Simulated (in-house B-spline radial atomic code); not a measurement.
**Fl⁹²⁺: ionisation energy by several methods**

Aim: the ionisation energy of Fl⁹²⁺ by several methods, each as the difference of two self-consistent energies (Fl⁹²⁺ and the next ion, [Ar] 3d3).

Method: scalar-relativistic (X2C), several functionals, spin-polarised; spherical all-electron atom at the radial basis limit. Code: in-house B-spline radial atomic code version 1.

**1. What is computed**

| Property | Result |
| --- | --- |
| element | flerovium (Z = 114) |
| charge | +92 |
| electrons | 22 |
| configuration | [Ar] 3d4 |
| nucleus | Fermi, rms radius 6.104 fm |

The outer shells:

[Ar] 3d4
```
[Ar] core
3d [↑ ][↑ ][↑ ][↑ ][  ]
```

Where spins are not typed, each open shell is filled with up spins first.

The configuration is taken from the isoelectronic series.

**2. r2SCAN**

The run's settings:

```ini
Z = 114
electrons = 22.0
configuration = [Ar] 3d4
hamiltonian = x2c
method = r2scan
spin_polarised = True
nucleus = fermi
rms_radius = 6.103572572549927
mass_number = 290
atomic_mass = 290.191875
speed_of_light = 137.035999084
```

Results of the run (chosen fields of its result record, rounded):

```text
{
  "status": "converged",
  "scf [iteration, energy, orbital gradient]": [
    [1, -38236.2250671, 0.415],
    [2, -38236.2376855, 0.00182],
    [3, -38236.2376858, 0.000904],
    [4, -38236.2376859, 0.000448],
    [5, -38236.237686, 1.02e-05],
    [6, -38236.237686, 4.7e-07]
  ],
  "energy [hartree]": {"total": -38236.237686, "kinetic": 59914.9755414, "nuclear": -101345.340777, "coulomb": 3605.2633781, "xc": -411.135828929},
  "orbitals [hartree, bohr; first row names the columns]": [
    ["name", "occ", "eps", "<r>", "<r^2>", "<1/r>", "r_max"],
    ["1s up", 1.0, -7692.7776, 0.0084024, 0.00010864, 247.7, 0.0038523],
    ["1s down", 1.0, -7692.7715, 0.0084023, 0.00010864, 247.7, 0.0038523],
    ["2s up", 1.0, -1826.3512, 0.03832, 0.0018195, 62.803, 0.03271],
    ["2s down", 1.0, -1824.9899, 0.03829, 0.0018166, 62.869, 0.032699],
    ["2p up", 3.0, -1455.4327, 0.039026, 0.0018946, 34.01, 0.029638],
    ["2p down", 3.0, -1454.0935, 0.038983, 0.0018904, 34.043, 0.029619],
    ["3s up", 1.0, -692.53859, 0.099716, 0.011548, 21.724, 0.094354],
    ["3s down", 1.0, -690.34529, 0.099861, 0.011579, 21.658, 0.094423],
    ["3p up", 3.0, -589.50325, 0.10688, 0.013374, 14.042, 0.101],
    ["3p down", 3.0, -587.50731, 0.10707, 0.013417, 14.005, 0.1011],
    ["3d up", 4.0, -527.27259, 0.099092, 0.011364, 11.976, 0.08349]
  ],
  "sum_r [bohr^k]": {"-1": 1000.657, "1": 1.565247, "2": 0.1641638},
  "radius_at_0.001 [bohr]": 0.3797,
  "radius_enclosing [bohr]": {"0.5": 0.0639, "0.9": 0.1365, "0.99": 0.1974},
  "slater [hartree]": {
    "F0(3p up,3p up)": 8.4431,
    "F2(3p up,3p up)": 4.0819,
    "F0(3p up,3p down)": 8.4355,
    "F2(3p up,3p down)": 4.0799,
    "F0(3p up,3d up)": 8.6496,
    "F2(3p up,3d up)": 4.1062,
    "G1(3p up,3d up)": 4.439,
    "G3(3p up,3d up)": 2.9611,
    "F0(3p down,3p down)": 8.4278,
    "F2(3p down,3p down)": 4.0778,
    "F0(3p down,3d up)": 8.6418,
    "F2(3p down,3d up)": 4.1036,
    "F0(3d up,3d up)": 9.1237,
    "F2(3d up,3d up)": 4.7018,
    "F4(3d up,3d up)": 3.0388
  },
  "ionisation_energy [hartree]": 531.472626
}
```

Run time: 0.37 s. Hardware: 1 thread, shared host.

The run also solves the next ion with the same method; the record keeps the difference, ionisation_energy. radius_at_0.001 is where the density falls to 0.001 electrons per bohr³. Meta-GGA runs start from a PBE run whose iterations are not counted.

Radial density 4πr²n(r) and outer radial functions P(r) = rR(r):

```csv
r (bohr),4πr²n,3p down,3d up
0.000762,107.8,0.0666,0.0002
0.00106,134.6,0.0998,0.0005
0.00146,162.0,0.1484,0.0011
0.00203,188.2,0.2241,0.0025
0.00281,206.9,0.3365,0.0056
0.00389,212.2,0.5026,0.0124
0.00539,200.1,0.7413,0.0274
0.00747,173.8,1.0660,0.0601
0.0104,150.0,1.4745,0.1310
0.0144,154.9,1.8900,0.2738
0.0199,194.3,2.1545,0.5446
0.0276,226.9,1.9852,1.0212
0.0382,194.4,1.0667,1.7368
0.0529,129.9,-0.6430,2.5930
0.0733,126.8,-2.5118,3.2290
0.102,133.5,-3.3338,3.1154
0.141,66.26,-2.5135,2.1223
0.195,11.00,-1.0502,0.8954
0.270,0.4298,-0.2064,0.1932
0.375,0.002315,-0.0144,0.0160
```

On the record's full grid the radial density has clear maxima near r = 0.0039, 0.028, 0.086 bohr.

X-ray form factor of the spherical density:

```
sinθ/λ (1/Å)  f (electrons)
           0         22.000
         0.1         21.988
         0.2         21.952
         0.3         21.892
         0.4         21.808
         0.6         21.571
         0.8         21.245
           1         20.838
         1.4         19.806
         1.8         18.548
         2.5         16.046
           4         10.969
           6          7.099
```

**3. BP86**

Settings: those of step 2 with these lines changed.

```diff
@@ -4,3 +4,3 @@
 hamiltonian = x2c
-method = r2scan
+method = b88,p86
 spin_polarised = True
```

Result record:

```text
{
  "status": "converged",
  "scf [iteration, energy, orbital gradient]": [
    [1, -38163.2265315, 19.7],
    [2, -38242.681455, 0.936],
    [3, -38243.0575931, 0.431],
    [4, -38243.1374365, 0.199],
    [5, -38243.1587805, 0.0154],
    [6, -38243.1589165, 1.78e-05],
    [7, -38243.1589165, 3.05e-07]
  ],
  "energy [hartree]": {"total": -38243.1589165, "kinetic": 59951.2488667, "nuclear": -101381.884756, "coulomb": 3605.60219825, "xc": -418.125225668},
  "orbitals [hartree, bohr; first row names the columns]": [
    ["name", "occ", "eps", "<r>"],
    ["1s up", 1.0, -7687.7944, 0.0084006],
    ["1s down", 1.0, -7687.7835, 0.0084005],
    ["2s up", 1.0, -1823.8478, 0.038324],
    ["2s down", 1.0, -1822.8505, 0.038302],
    ["2p up", 3.0, -1453.6956, 0.039023],
    ["2p down", 3.0, -1452.7084, 0.038993],
    ["3s up", 1.0, -691.29979, 0.099711],
    ["3s down", 1.0, -689.64356, 0.099802],
    ["3p up", 3.0, -588.68951, 0.10691],
    ["3p down", 3.0, -587.18399, 0.10705],
    ["3d up", 4.0, -526.96031, 0.099071]
  ],
  "sum_r [bohr^k]": {"-1": 1001.117, "1": 1.565152, "2": 0.1641586},
  "ionisation_energy [hartree]": 531.22932
}
```

Run time: 0.17 s. Hardware: 1 thread, shared host.

**4. PBE**

Settings: those of step 3 with these lines changed.

```diff
@@ -4,3 +4,3 @@
 hamiltonian = x2c
-method = b88,p86
+method = pbe,pbe
 spin_polarised = True
```

Result record:

```text
{
  "status": "converged",
  "scf [iteration, energy, orbital gradient]": [
    [1, -38160.039415, 19.7],
    [2, -38239.356867, 0.933],
    [3, -38239.733203, 0.43],
    [4, -38239.8130629, 0.198],
    [5, -38239.8343998, 0.0153],
    [6, -38239.8345364, 1.96e-05],
    [7, -38239.8345364, 3.31e-07]
  ],
  "energy [hartree]": {"total": -38239.8345364, "kinetic": 59945.1567995, "nuclear": -101375.572559, "coulomb": 3605.35524787, "xc": -414.774024333},
  "orbitals [hartree, bohr; first row names the columns]": [
    ["name", "occ", "eps", "<r>"],
    ["1s up", 1.0, -7687.1062, 0.0084009],
    ["1s down", 1.0, -7687.0969, 0.0084008],
    ["2s up", 1.0, -1823.7075, 0.038326],
    ["2s down", 1.0, -1822.7024, 0.038304],
    ["2p up", 3.0, -1453.5659, 0.039026],
    ["2p down", 3.0, -1452.5699, 0.038995],
    ["3s up", 1.0, -691.25355, 0.099716],
    ["3s down", 1.0, -689.56608, 0.099808],
    ["3p up", 3.0, -588.64526, 0.10692],
    ["3p down", 3.0, -587.11095, 0.10706],
    ["3d up", 4.0, -526.93515, 0.099079]
  ],
  "sum_r [bohr^k]": {"-1": 1001.051, "1": 1.56528, "2": 0.1641908},
  "ionisation_energy [hartree]": 531.201791
}
```

Wall time 0.15 s (1 thread, shared host).

**5. Hartree-Fock**

Settings: those of step 4 with these lines changed.

```diff
@@ -4,3 +4,3 @@
 hamiltonian = x2c
-method = pbe,pbe
+method = hf
 spin_polarised = True
```

Result record:

```text
{
  "status": "converged",
  "scf [iteration, energy, orbital gradient]": [
    [1, -38147.2246708, 19.9],
    [2, -38226.8535178, 0.634],
    [3, -38227.0168017, 0.3],
    [4, -38227.0534747, 0.142],
    [5, -38227.0640719, 0.00752],
    [6, -38227.0641007, 2.48e-05],
    [7, -38227.0641007, 4.45e-07]
  ],
  "energy [hartree]": {"total": -38227.0641007, "kinetic": 59856.2121428, "nuclear": -101286.388684, "coulomb": 3600.43190073, "exact_exchange": -397.319459834},
  "orbitals [hartree, bohr; first row names the columns]": [
    ["name", "occ", "eps", "<r>"],
    ["1s up", 1.0, -7735.6807, 0.0083956],
    ["1s down", 1.0, -7735.6491, 0.0083954],
    ["2s up", 1.0, -1841.2174, 0.038304],
    ["2s down", 1.0, -1839.4198, 0.038262],
    ["2p up", 3.0, -1467.0016, 0.039013],
    ["2p down", 3.0, -1464.7253, 0.038936],
    ["3s up", 1.0, -698.85012, 0.099761],
    ["3s down", 1.0, -695.73582, 0.099888],
    ["3p up", 3.0, -594.39061, 0.10687],
    ["3p down", 3.0, -590.9972, 0.10714],
    ["3d up", 4.0, -531.51364, 0.099089]
  ],
  "sum_r [bohr^k]": {"-1": 999.9395, "1": 1.565234, "2": 0.1641546},
  "ionisation_energy [hartree]": 531.423741
}
```

Wall time 0.22 s (1 thread, shared host).

**6. TPSS**

Settings: those of step 5 with these lines changed.

```diff
@@ -4,3 +4,3 @@
 hamiltonian = x2c
-method = hf
+method = tpss,tpss
 spin_polarised = True
```

Result record:

```text
{
  "status": "converged",
  "scf [iteration, energy, orbital gradient]": [
    [1, -38237.7814823, 0.163],
    [2, -38237.7864241, 0.00126],
    [3, -38237.7864243, 0.000616],
    [4, -38237.7864244, 0.000302],
    [5, -38237.7864244, 4e-05],
    [6, -38237.7864244, 2.34e-05],
    [7, -38237.7864244, 5.31e-06],
    [8, -38237.7864244, 1.89e-06],
    [9, -38237.7864244, 1.75e-07]
  ],
  "energy [hartree]": {"total": -38237.7864244, "kinetic": 59925.9101975, "nuclear": -101356.254642, "coulomb": 3605.24515608, "xc": -412.687135675},
  "orbitals [hartree, bohr; first row names the columns]": [
    ["name", "occ", "eps", "<r>"],
    ["1s up", 1.0, -7689.4519, 0.0084007],
    ["1s down", 1.0, -7689.448, 0.0084006],
    ["2s up", 1.0, -1824.1557, 0.03832],
    ["2s down", 1.0, -1823.2842, 0.038298],
    ["2p up", 3.0, -1453.8111, 0.03902],
    ["2p down", 3.0, -1452.8693, 0.03899],
    ["3s up", 1.0, -691.5328, 0.099723],
    ["3s down", 1.0, -689.78034, 0.099825],
    ["3p up", 3.0, -588.83793, 0.10691],
    ["3p down", 3.0, -587.22861, 0.10706],
    ["3d up", 4.0, -526.90561, 0.099102]
  ],
  "sum_r [bohr^k]": {"-1": 1000.8, "1": 1.565323, "2": 0.1641951},
  "ionisation_energy [hartree]": 531.162322
}
```

Run time: 0.3 s. Hardware: 1 thread, shared host.

**7. exchange-only LDA**

Settings: those of step 6 with these lines changed.

```diff
@@ -4,3 +4,3 @@
 hamiltonian = x2c
-method = tpss,tpss
+method = lda,
 spin_polarised = True
```

Result record:

```text
{
  "status": "converged",
  "scf [iteration, energy, orbital gradient]": [
    [1, -38127.2856093, 19.5],
    [2, -38205.8271836, 0.947],
    [3, -38206.2104167, 0.435],
    [4, -38206.2915398, 0.2],
    [5, -38206.3131455, 0.0158],
    [6, -38206.3132876, 2.06e-05],
    [7, -38206.3132876, 3.09e-07]
  ],
  "energy [hartree]": {"total": -38206.3132876, "kinetic": 59832.5172698, "nuclear": -101261.821274, "coulomb": 3603.91942268, "xc": -380.928705641},
  "orbitals [hartree, bohr; first row names the columns]": [
    ["name", "occ", "eps", "<r>"],
    ["1s up", 1.0, -7679.5462, 0.0084113],
    ["1s down", 1.0, -7679.519, 0.0084111],
    ["2s up", 1.0, -1821.947, 0.038363],
    ["2s down", 1.0, -1820.8721, 0.038342],
    ["2p up", 3.0, -1453.1492, 0.039036],
    ["2p down", 3.0, -1452.0901, 0.039007],
    ["3s up", 1.0, -690.57752, 0.099783],
    ["3s down", 1.0, -688.88232, 0.099864],
    ["3p up", 3.0, -588.3371, 0.10695],
    ["3p down", 3.0, -586.77875, 0.10707],
    ["3d up", 4.0, -526.74018, 0.099078]
  ],
  "sum_r [bohr^k]": {"-1": 999.6954, "1": 1.565695, "2": 0.164271},
  "ionisation_energy [hartree]": 531.009421
}
```

Wall time 0.14 s (1 thread, shared host).

**8. All methods side by side**

| method | rung | total energy (hartree) | ΔSCF (eV) | −ε highest (eV) |
| --- | --- | --- | --- | --- |
| exchange-only LDA | LDA | -38206.3133 | 14449.5 | 14333.3 (3d up) |
| BP86 | GGA | -38243.1589 | 14455.5 | 14339.3 (3d up) |
| PBE | GGA | -38239.8345 | 14454.7 | 14338.6 (3d up) |
| r2SCAN | meta-GGA | -38236.2377 | 14462.1 | 14347.8 (3d up) |
| TPSS | meta-GGA | -38237.7864 | 14453.7 | 14337.8 (3d up) |
| Hartree-Fock | Hartree-Fock | -38227.0641 | 14460.8 | 14463.2 (3d up) |

For the ionisation energy the methods span 12.6 eV, from exchange-only LDA (14449.5 eV) to r2SCAN (14462.1 eV), which is 0.087 % of the mean. No tabulated value is at hand. Unless a run is two- or four-component, spin-orbit splitting is missing, and it is large in so heavy an atom.

Members of this set that are not shown: 1 did not converge.

Cost against accuracy (CPU time on one thread of a shared host; * marks runs that also wrote radial tables):

| method | CPU time |
| --- | --- |
| exchange-only LDA | 0.14 s |
| PBE | 0.15 s |
| BP86* | 0.17 s |
| Hartree-Fock | 0.22 s |
| TPSS | 0.3 s |
| r2SCAN* | 0.37 s |
